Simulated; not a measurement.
**A Si vacancy and N started on a Si site in diamond Si, 63 atoms, charge +1**

Aim: the barrier for an atom's jump, from a relaxed start and a climbing-image band; single points by other levels frame it (PBEsol and HSE06).

Program: an electronic-structure code, PAW, plane waves. These are calculated values, not measurements.

### 1 The starting cell

63 atoms (62 Si, 1 N); a = 10.866 Å, b = 10.866 Å, c = 10.866 Å, α = 90.00°, β = 90.00°, γ = 90.00°. All atoms were shaken off their sites by about 0.02 Å along each axis. Defect site 1: (0.500, 0.500, 0.500). Defect site 2: (0.625, 0.625, 0.625).

The runs, in order: (2) PBEsol relaxation at the single k point (¼, ¼, ¼), on 1 × data-centre GPU with 4 threads; (3) HSE06 single point at the single k point (¼, ¼, ¼), on 1 × data-centre GPU with 4 threads; (4) PBEsol band at the single k point (¼, ¼, ¼), on 1 × data-centre GPU with 4 threads; (5) HSE06 single point at the single k point (¼, ¼, ¼), on 1 × data-centre GPU with 4 threads.

### 2 Relaxing the atoms with PBEsol

Input file in.yaml:

```yaml
crystal:
  lattice:
    - [10.865579, 0.000000, 0.000000]
    - [0.000000, 10.865579, 0.000000]
    - [0.000000, 0.000000, 10.865579]
  atoms:
    - { symbol: Si, position: [0.005539, 0.000462, 0.998135] }
    - { symbol: Si, position: [0.002071, 0.996875, 0.500546] }
    - { symbol: Si, position: [0.003325, 0.501231, 0.000373] }
    - { symbol: Si, position: [0.996717, 0.500300, 0.499288] }
    - { symbol: Si, position: [0.498257, 0.001510, 0.997956] }
    - { symbol: Si, position: [0.501408, 0.998735, 0.498962] }
    - { symbol: Si, position: [0.502520, 0.499696, 0.000886] }
    - { symbol: Si, position: [0.122326, 0.123196, 0.125378] }
    - { symbol: Si, position: [0.122050, 0.125187, 0.625796] }
    - { symbol: Si, position: [0.123607, 0.624012, 0.126170] }
    - { symbol: Si, position: [0.124449, 0.627332, 0.626771] }
    - { symbol: Si, position: [0.618846, 0.123635, 0.125128] }
    - { symbol: Si, position: [0.622787, 0.127056, 0.626723] }
    - { symbol: Si, position: [0.624095, 0.623339, 0.123704] }
    - { symbol: Si, position: [0.249346, 0.246133, 0.998763] }
    - { symbol: Si, position: [0.249526, 0.253429, 0.500561] }
    - { symbol: Si, position: [0.249097, 0.751769, 0.998089] }
    - { symbol: Si, position: [0.248804, 0.748200, 0.500208] }
    - { symbol: Si, position: [0.750562, 0.251509, 0.001978] }
    - { symbol: Si, position: [0.748104, 0.252028, 0.499245] }
    - { symbol: Si, position: [0.749148, 0.748265, 0.000817] }
    - { symbol: Si, position: [0.749784, 0.750901, 0.502388] }
    - { symbol: Si, position: [0.371803, 0.374534, 0.128246] }
    - { symbol: Si, position: [0.375587, 0.375250, 0.626684] }
    - { symbol: Si, position: [0.376241, 0.874458, 0.124678] }
    - { symbol: Si, position: [0.373049, 0.871057, 0.628052] }
    - { symbol: Si, position: [0.875395, 0.376399, 0.126330] }
    - { symbol: Si, position: [0.873767, 0.373944, 0.626554] }
    - { symbol: Si, position: [0.873477, 0.878350, 0.127239] }
    - { symbol: Si, position: [0.873996, 0.873257, 0.624705] }
    - { symbol: Si, position: [0.251231, 0.000115, 0.248294] }
    - { symbol: Si, position: [0.249452, 0.003017, 0.749857] }
    - { symbol: Si, position: [0.249967, 0.499797, 0.251394] }
    - { symbol: Si, position: [0.248553, 0.501678, 0.750984] }
    - { symbol: Si, position: [0.749692, 0.998972, 0.250929] }
    - { symbol: Si, position: [0.747232, 0.996636, 0.751699] }
    - { symbol: Si, position: [0.750032, 0.500423, 0.250160] }
    - { symbol: Si, position: [0.749945, 0.500387, 0.748080] }
    - { symbol: Si, position: [0.374937, 0.122924, 0.375189] }
    - { symbol: Si, position: [0.374000, 0.129072, 0.876694] }
    - { symbol: Si, position: [0.373842, 0.624092, 0.374808] }
    - { symbol: Si, position: [0.377005, 0.624841, 0.873894] }
    - { symbol: Si, position: [0.876652, 0.123080, 0.371378] }
    - { symbol: Si, position: [0.873619, 0.123715, 0.873528] }
    - { symbol: Si, position: [0.876280, 0.627270, 0.375289] }
    - { symbol: Si, position: [0.876134, 0.621113, 0.878003] }
    - { symbol: Si, position: [0.000185, 0.249120, 0.252530] }
    - { symbol: Si, position: [0.000994, 0.251149, 0.746596] }
    - { symbol: Si, position: [0.001291, 0.749702, 0.249955] }
    - { symbol: Si, position: [0.004054, 0.749670, 0.752931] }
    - { symbol: Si, position: [0.500109, 0.248679, 0.249844] }
    - { symbol: Si, position: [0.499153, 0.250815, 0.749691] }
    - { symbol: Si, position: [0.498349, 0.750724, 0.251886] }
    - { symbol: Si, position: [0.501125, 0.746789, 0.752107] }
    - { symbol: Si, position: [0.125875, 0.375106, 0.380254] }
    - { symbol: Si, position: [0.123547, 0.374408, 0.874937] }
    - { symbol: Si, position: [0.123938, 0.873703, 0.380682] }
    - { symbol: Si, position: [0.124241, 0.877783, 0.875407] }
    - { symbol: Si, position: [0.626073, 0.375398, 0.376516] }
    - { symbol: Si, position: [0.626251, 0.372431, 0.873775] }
    - { symbol: Si, position: [0.626113, 0.874918, 0.373366] }
    - { symbol: Si, position: [0.624706, 0.877187, 0.876009] }
    - { symbol: N, position: [0.628656, 0.623503, 0.624707] }
  symmetry: { detect: false }
kpoints:
  mp_grid: { grid: [1, 1, 1], shift: [0.25, 0.25, 0.25] }
hamiltonian:
  xc: pbesol
total_charge: 1
scf:
  occupations: { method: fermi_dirac, width: 0.01 }
relax:
  f_tol: 0.03
  max_steps: 80
  escape_saddle: false
  adjacent_minimum: "off"
output:
  forces: true
  eigenvalues: true
  populations: true
  charged_corrections: { epsilon: 11.7 }
```

Run with:

```
$ dft run in.yaml --threads 4 --pin off --max-ram 61750MiB --runs-dir r --events-out ev --progress --plain --backend cuda --devices 0, --max-vram 37GiB
```

The program printed:

```text
Pseudopotentials: kind: paw
Functional definition: PBEsol
  exchange = pbesol_x
  correlation = pbesol_c
Crystal: 63 atoms, lattice volume = 1282.799 Å³
Basis set: ecut = 420 eV, 25173 PW (Γ), exchange–correlation on 150×150×150 points (8 copies of the dense FFT grid, shifted against one another)
Bands: 189, of which v1, the nominal top of the filled ones, is band 126 counted from 1 (125 counted from 0)
Symmetry: 1 space group operations
k-points: 1
Non-local potential: Si, projectors of the file, l = 0: 2, l = 1: 2, l = 2: 2
Non-local potential: N, projectors of the file, l = 0: 2, l = 1: 2, l = 2: 1
PAW form: soft (Blöchl's): semilocal exchange-correlation on the pseudo side does not see the compensation charge
PAW frozen core: Si, regenerated for the run's functional, and the local potential with it (the file was generated under x = pbe(κ = 0.804, μ = 0.2195149727645171), c = pbe(β = 0.06672455060314922))
PAW frozen core: N, regenerated for the run's functional, and the local potential with it (the file was generated under x = pbe(κ = 0.804, μ = 0.2195149727645171), c = pbe(β = 0.06672455060314922))
PAW one-centre angular grid: Si, 110 points (default); XC on 64 Gauss nodes
PAW one-centre angular grid: N, 110 points (default); XC on 64 Gauss nodes
Initial density: superposition of atomic densities (neutral atoms scaled as one to the charged cell's electrons: chi_scale 0, normalization atom), corrected by the library's trained network
Initial wavefunctions: pseudopotential atomic-orbital guess
Functional: x = pbesol(κ = 0.804, μ = 0.12345679012345678), c = pbesol(β = 0.046)
SCF iter   1: F=—  HF=-38911.409746 eV  |F-HF|=—  |Δ(HF+E_count)|=         —  Δρ=5.66e-3  dr2=1.77e0  ethr=1.77e-3  ⟨swp⟩=6.0  Hψ=871  notcnv=0  defer=42
preconditioner: auto → Resta (q_TF=auto, 2.080 Å⁻¹)  ε∞=5.5  [insulator: Δε(μ)=1.124 eV  Ē_g=7.726 eV  σ=0.010 eV  W_gap=1.00  n_scr=178 (ndim 8)  ℏωp=16.5 eV  f_vac=0.000  D(μ)=0.00/eV (n_scr^D=0)  ε∞_Penn≈5.5]
SCF iter   2: F=—  HF=-38911.143638 eV  |F-HF|=—  |Δ(HF+E_count)|=   2.66e-1  Δρ=2.89e-3  dr2=3.49e-1  ethr=7.03e-4  ⟨swp⟩=3.0  Hψ=222  notcnv=0  defer=49
SCF iter   3: F=—  HF=-38911.069020 eV  |F-HF|=—  |Δ(HF+E_count)|=   7.46e-2  Δρ=6.03e-4  dr2=9.58e-3  ethr=1.39e-4  ⟨swp⟩=4.0  Hψ=248  notcnv=0  defer=54
SCF iter   4: F=—  HF=-38911.068397 eV  |F-HF|=—  |Δ(HF+E_count)|=   6.23e-4  Δρ=1.27e-4  dr2=6.67e-4  ethr=3.80e-6  ⟨swp⟩=3.0  Hψ=317  notcnv=0  defer=54
SCF iter   5: F=—  HF=-38911.068438 eV  |F-HF|=—  |Δ(HF+E_count)|=   4.14e-5  Δρ=4.38e-5  dr2=6.37e-5  ethr=2.65e-7  ⟨swp⟩=2.0  Hψ=261  notcnv=0  defer=54
SCF iter   6: F=-38911.068441 eV  HF=-38911.068441 eV  |F-HF|=1.14e-7  |Δ(HF+E_count)|=   2.82e-6  Δρ=7.16e-6  dr2=1.34e-6  ethr=8.93e-9  ⟨swp⟩=15.0  Hψ=1165  notcnv=0
SCF 1 converged in 6 iterations: F = -38911.068441 eV  dr2 = 1.34e-6
relax step   1: F+E_penalty+E_count = -38911.06844115 eV  Δ(F+E_penalty+E_count) = +0.000e0 eV  max|allowed force component| = 1.837e0 eV/Å  Δτ_max = 0.0000 Å  (6 SCF iters, dr2 threshold 2.25e-5 eV, accepted)
[... 12 lines left out ...]
relax step   2: F+E_penalty+E_count = -38913.22008077 eV  Δ(F+E_penalty+E_count) = -2.152e0 eV  max|allowed force component| = 1.509e0 eV/Å  Δτ_max = 0.1948 Å  (6 SCF iters, dr2 threshold 1.00e-4 eV, accepted)
[... 4 lines left out ...]
relax step   3: F+E_penalty+E_count = -38914.39127564 eV  Δ(F+E_penalty+E_count) = -1.171e0 eV  max|allowed force component| = 4.924e-1 eV/Å  Δτ_max = 0.1933 Å  (6 SCF iters, dr2 threshold 1.00e-4 eV, accepted)
[... 1 line left out ...]
relax step   4: F+E_penalty+E_count = -38914.58026830 eV  Δ(F+E_penalty+E_count) = -1.890e-1 eV  max|allowed force component| = 2.031e-1 eV/Å  Δτ_max = 0.1975 Å  (6 SCF iters, dr2 threshold 2.58e-5 eV, accepted)
[... 1 line left out ...]
relax step   5: F+E_penalty+E_count = -38914.61481014 eV  Δ(F+E_penalty+E_count) = -3.454e-2 eV  max|allowed force component| = 6.432e-2 eV/Å  Δτ_max = 0.0483 Å  (6 SCF iters, dr2 threshold 4.39e-6 eV, accepted)
[... 10 lines left out ...]
relax step   6: F+E_penalty+E_count = -38914.61164347 eV  Δ(F+E_penalty+E_count) = +3.167e-3 eV  max|allowed force component| = 5.506e-2 eV/Å  Δτ_max = 0.0610 Å  (8 SCF iters, rejected (line search))
[... 9 lines left out ...]
relax step   7: F+E_penalty+E_count = -38914.61862825 eV  Δ(F+E_penalty+E_count) = -3.818e-3 eV  max|allowed force component| = 1.028e-2 eV/Å  Δτ_max = 0.0162 Å  (7 SCF iters, accepted)
SCF converged after 7 iterations
Free energy (F): -38914.618628 eV
Harris-Foulkes:  -38914.618628 eV  (|F-HF|=3.06e-10)
Internal energy: -38914.618628 eV  (E = F + TS)
E sigma→0 (E₀):  -38914.618628 eV
Fermi energy:    5.942966 eV
--- Per-component energies (eV) ---
  E_band       = 198.013697
  E_kinetic    = 2591.179504
  E_local      = -2194.789285  (includes V_loc(G=0)·N_el)
  E_nonlocal   = 1648.901198
  E_hartree    = 636.133528
  E_xc         = -3428.002939
  E_vxc        = -2951.420841  (∫ρ·V_xc dr)
  E_paw        = -31052.540735  (= ΣΔE_a)
  E_vpaw       = -168.124590  (= ΣTr[D̂ρ^β])
  E_aug_tail   = 0.000471  (compensation charges beyond the density's cutoff)
  E_ewald      = -7117.485231
  E_core_change = 1.984860  (= ΣΔE_core)
  E_smearing   = -0.000000  (= −TS)
  E_closure    = 0.000000  (closes the sum)
  E_deformation_potential = 12.247712  (in the stress; not in F)
  Σ components = -38914.618628   (vs F -38914.618628, Δ=0.00e0)
--- Forces (eV/Å), atoms counted from 1 ---
  atom   1  Si    -0.00316299    -0.00169554    -0.00150791
  atom   2  Si    -0.00351069    -0.00274189    -0.00277826
  atom   3  Si    -0.00551116    -0.00237625    -0.00326602
  atom   4  Si     0.00350674    -0.00196693    -0.00166772
  atom   5  Si    -0.00177206    -0.00446929    -0.00318151
  atom   6  Si    -0.00307185     0.00490724    -0.00187514
  atom   7  Si    -0.00347423    -0.00262196     0.00494513
  atom   8  Si     0.00233583     0.00194789     0.00356540
  atom   9  Si     0.00040417     0.00056662     0.00227243
  atom  10  Si     0.00012311     0.00373089    -0.00081775
  atom  11  Si     0.00044951     0.00016730     0.00039765
  atom  12  Si     0.00265648    -0.00082938    -0.00191316
  atom  13  Si    -0.00041694    -0.00012032     0.00110427
  atom  14  Si    -0.00103250    -0.00068480     0.00135422
  atom  15  Si    -0.00254230    -0.00299655     0.00065792
  atom  16  Si     0.00245359     0.00098185    -0.00583724
  atom  17  Si     0.00116273     0.00198577    -0.00229537
  atom  18  Si     0.00162817    -0.00046837     0.00190563
  atom  19  Si     0.00300112     0.00194937    -0.00147279
  atom  20  Si     0.00180742     0.00231319    -0.00034138
  atom  21  Si     0.00364104     0.00423554     0.00431029
  atom  22  Si     0.00010659     0.00010841     0.01027747
  atom  23  Si     0.00044325    -0.00108821    -0.00491946
  atom  24  Si     0.00261630     0.00134205    -0.00367270
  atom  25  Si     0.00223460    -0.00337100     0.00088495
  atom  26  Si    -0.00313422     0.00153461    -0.00509567
  atom  27  Si    -0.00305819     0.00350166     0.00046754
  atom  28  Si     0.00098264    -0.00190312    -0.00092736
  atom  29  Si     0.00170316    -0.00015774     0.00385347
  atom  30  Si     0.00017391    -0.00163337    -0.00226171
  atom  31  Si    -0.00279704     0.00043993    -0.00072688
  atom  32  Si     0.00157961    -0.00335437     0.00097421
  atom  33  Si     0.00093556    -0.00458843    -0.00044068
  atom  34  Si     0.00236014     0.00023337     0.00194486
  atom  35  Si     0.00085045    -0.00355237     0.00339188
  atom  36  Si     0.00224256     0.00341220     0.00452552
  atom  37  Si     0.00281355    -0.00038301     0.00072544
  atom  38  Si     0.00008970     0.00651499    -0.00112543
  atom  39  Si     0.00066983    -0.00385771    -0.00153030
  atom  40  Si     0.00352698     0.00220342    -0.00312375
  atom  41  Si     0.00091573    -0.00625343     0.00034727
  atom  42  Si    -0.00120548    -0.00237889     0.00148538
  atom  43  Si    -0.00365046    -0.00059130     0.00322833
  atom  44  Si     0.00179641     0.00486488    -0.00002142
  atom  45  Si    -0.00024995     0.00016113    -0.00266671
  atom  46  Si    -0.00240421    -0.00218938    -0.00317197
  atom  47  Si    -0.00211522    -0.00309486    -0.00259221
  atom  48  Si    -0.00342339     0.00007563     0.00133416
  atom  49  Si    -0.00347011     0.00130697    -0.00064081
  atom  50  Si     0.00667318     0.00306233     0.00340804
  atom  51  Si    -0.00617436     0.00045427     0.00070687
  atom  52  Si    -0.00086506     0.00010327     0.00198691
  atom  53  Si     0.00065699     0.00058498     0.00113264
  atom  54  Si     0.00996905     0.00024956     0.00104305
  atom  55  Si    -0.00333611     0.00297770     0.00208978
  atom  56  Si     0.00037665     0.00115687    -0.00490409
  atom  57  Si    -0.00044851    -0.00422535     0.00042151
  atom  58  Si     0.00185964     0.00066420    -0.00045697
  atom  59  Si    -0.00635801     0.00159207     0.00357394
  atom  60  Si    -0.00171360    -0.00204510    -0.00070844
  atom  61  Si    -0.00215076     0.00288597    -0.00471328
  atom  62  Si    -0.00252002    -0.00099840    -0.00356404
  atom  63  N      0.00480727     0.00440024     0.00588309
  max |Σ_I F_I| component: 2.10e-5 eV/Å
--- Charged-cell corrections in eV (Makov–Payne, q = +1.000 e, ε = 11.700) ---
  F (periodic)     = -38914.618628  (uncorrected; the corrections below are reported, never added to it)
  E_corr1          = +0.160690  (monopole, q²α_M/2εL)
  F Makov-Payne    = -38914.457939  (F + E_corr1; no measured alignment; for a localised charge, not one spread in a band: unchecked)
--- Band table (eV) ---
  k-point 0: bands = [... 114 lower levels ..., "4.6763", "4.6833", "4.7024", "4.7025", "4.7606", "4.7608", "4.9377", "4.9760", "4.9761", "5.2743", "5.4463", "5.4466", "6.4392", "6.4397", "6.6268", "6.7668", "6.7672", "7.0218", "7.2832", "7.2836", "7.3055", "7.6785", "7.7145", "7.7149", ... 51 higher levels ...]
--- Relaxed structure (7 steps of the walk, 6 accepted, 0 SCFs on fresh bases) ---
  F+E_penalty+E_count = -38914.61862825 eV   max|allowed force component| = 1.028e-2 eV/Å
  atoms:
    - { symbol: Si, position: [-8.349442028849697e-5, -0.0001054625656755298, 1.0005667068668453] }
    - { symbol: Si, position: [-0.002471708195914339, 0.9975785292700416, 0.5004722003061172] }
[... 17 atoms left out ...]
    - { symbol: Si, position: [0.7449402807855137, 0.2546844231939246, 0.5025607636854286] }
[... 1 atom left out ...]
    - { symbol: Si, position: [0.7362630655260154, 0.736223407802524, 0.5323826320414585] }
[... 1 atom left out ...]
    - { symbol: Si, position: [0.3718056884582248, 0.3719479754368555, 0.6166905438902559] }
[... 13 atoms left out ...]
    - { symbol: Si, position: [0.7362730360163672, 0.531777732086894, 0.7369742976874025] }
[... 2 atoms left out ...]
    - { symbol: Si, position: [0.3719010370980904, 0.6161141117323496, 0.3726568375170287] }
    - { symbol: Si, position: [0.3869347320940652, 0.6250421221510563, 0.8656318664279163] }
[... 11 atoms left out ...]
    - { symbol: Si, position: [0.5317272588137173, 0.7362677634804703, 0.736959770400786] }
[... 4 atoms left out ...]
    - { symbol: Si, position: [0.6162284982400452, 0.3718204889671652, 0.3724332722471262] }
[... 3 atoms left out ...]
    - { symbol: N, position: [0.6543476796996524, 0.6543665931581305, 0.6550333666921571] }
--- Löwdin populations: 63 sites ---
  site symbol       q [e]
     0     Si      3.9511
     1     Si      3.9534
     2     Si      3.9535
     3     Si      3.9571
     4     Si      3.9535
     5     Si      3.9571
     6     Si      3.9571
     7     Si      3.9426
     8     Si      3.9322
     9     Si      3.9322
    10     Si      3.9557
    11     Si      3.9322
    12     Si      3.9556
    13     Si      3.9556
    14     Si      3.9518
    15     Si      3.9535
    16     Si      3.9470
    17     Si      3.9449
    18     Si      3.9470
    19     Si      3.9450
    20     Si      3.9528
    21     Si      3.5602
    22     Si      3.9530
    23     Si      3.9379
    24     Si      3.9419
    25     Si      3.9736
    26     Si      3.9419
    27     Si      3.9736
    28     Si      3.9474
    29     Si      3.9819
    30     Si      3.9518
    31     Si      3.9470
    32     Si      3.9535
    33     Si      3.9449
    34     Si      3.9470
    35     Si      3.9528
    36     Si      3.9449
    37     Si      3.5603
    38     Si      3.9530
    39     Si      3.9419
    40     Si      3.9380
    41     Si      3.9736
    42     Si      3.9419
    43     Si      3.9474
    44     Si      3.9736
    45     Si      3.9819
    46     Si      3.9518
    47     Si      3.9470
    48     Si      3.9470
    49     Si      3.9528
    50     Si      3.9535
    51     Si      3.9449
    52     Si      3.9449
    53     Si      3.5602
    54     Si      3.9530
    55     Si      3.9419
    56     Si      3.9419
    57     Si      3.9474
    58     Si      3.9373
    59     Si      3.9736
    60     Si      3.9736
    61     Si      3.9819
    62      N      5.8066
  spilling = 0.009305 (of n_electrons = 252.000000)
```

Run time: 38 s. Hardware: 1 × data-centre GPU with 4 threads, shared host; peak host memory 1.3 GiB.

Step by step:

| accepted step | energy change (eV) | largest force component (eV/Å) | SCF cycles |
| --- | --- | --- | --- |
| 1 | 0.000 | 1.837 | 6 |
| 2 | -2.152 | 1.509 | 6 |
| 3 | -3.323 | 0.492 | 6 |
| 4 | -3.512 | 0.203 | 6 |
| 5 | -3.546 | 0.064 | 6 |
| 6 | -3.550 | 0.010 | 7 |

Largest shifts, less the median shift:

| atom | shift (Å) | dx | dy | dz |
| --- | --- | --- | --- | --- |
| N63 | 0.570 | 0.291 | 0.351 | 0.341 |
| Si38 | 0.397 | -0.136 | 0.356 | -0.109 |
| Si22 | 0.391 | -0.135 | -0.144 | 0.338 |
| Si54 | 0.390 | 0.345 | -0.099 | -0.153 |
| Si61 | 0.191 | 0.001 | -0.093 | 0.167 |
| Si60 | 0.190 | -0.001 | 0.173 | -0.077 |
| Si45 | 0.183 | -0.110 | -0.009 | 0.146 |
| Si28 | 0.178 | -0.083 | 0.157 | 0.003 |

Distances from the placed atom N63:

| atom | before (Å) | after (Å) | own shift (Å) |
| --- | --- | --- | --- |
| Si22 | 2.327 | 1.833 | 0.391 |
| Si38 | 2.307 | 1.833 | 0.391 |
| Si54 | 2.373 | 1.833 | 0.388 |
| Si30 | 3.804 | 3.387 | 0.052 |
| Si62 | 3.880 | 3.388 | 0.057 |
| Si46 | 3.848 | 3.388 | 0.093 |
| Si61 | 3.863 | 3.712 | 0.190 |
| Si28 | 3.801 | 3.712 | 0.171 |

At the single k point (¼, ¼, ¼) the filled levels end at 5.447 eV and the empty ones begin at 6.439 eV, a spacing of 0.99 eV.

(Part 1 of 4 ends here.)
